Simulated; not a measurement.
WAu:

```
CELL_PARAMETERS angstrom
0.00000 2.74798 2.74798
2.74798 0.00000 2.74798
2.74798 2.74798 0.00000
ATOMIC_POSITIONS crystal
W 0.00000 0.00000 0.00000
Au 0.75000 0.75000 0.75000
```

The cell was built by a generator and needn't be a form met in nature.

| Property | Result |
| --- | --- |
| Program | unnamed code |
| Task | relaxation of cell and atoms |
| Functional | B3LYP |
| Potentials or basis | built-in PAW |
| Cutoff | 420 eV (not typed: the program's choice for these potentials) |
| k mesh | 4 × 4 × 4 |
| Occupations | fermi-dirac, width 0.05 eV |
| Spin | no spin polarisation |

At the start: volume 20.75 Å³/atom.

Problem. Where does the relaxation end?

Solution. It ends after 6 steps and the volume is 24.96 Å³/atom (+20.3 %); space group F-43m (No. 216, to 0.05 Å).

Step by step:
```csv
step,energy change (eV),largest force (eV/Å),volume (Å³)
1,0.0000,0.0000,41.50
2,-0.7486,0.0000,47.87
3,-0.7806,0.0000,49.33
4,-0.7832,0.0000,49.88
5,-0.7832,0.0000,49.92
6,-0.7870,0.0000,49.92
```

Final structure:
```yaml
crystal:
  lattice:
    - [0.00000, 2.92250, 2.92250]
    - [2.92250, 0.00000, 2.92250]
    - [2.92250, 2.92250, 0.00000]
  atoms:
    - { symbol: W, position: [0.00000, 0.00000, 0.00000] }
    - { symbol: Au, position: [0.75000, 0.75000, 0.75000] }
```

Caveat: the k mesh is coarse (spacing up to 0.50 Å⁻¹), so the values aren't converged, least of all with exact exchange; the volume moved by over 15 %; the plane-wave basis is chosen anew once the cell has moved, so the energies of steps on either side of that aren't comparable; the PAW data sets come from PBE, with cores solved anew for the run's functional, which leaves a small shift of forces and pressure.

Run time: the B3LYP cell relaxation behind this (2 atoms in its input) took 54 s (wall time) on one NVIDIA H100 GPU, with 2 threads of AMD EPYC 7R13 (Zen 3). The host was shared, so the time is rough. The program was a development build.
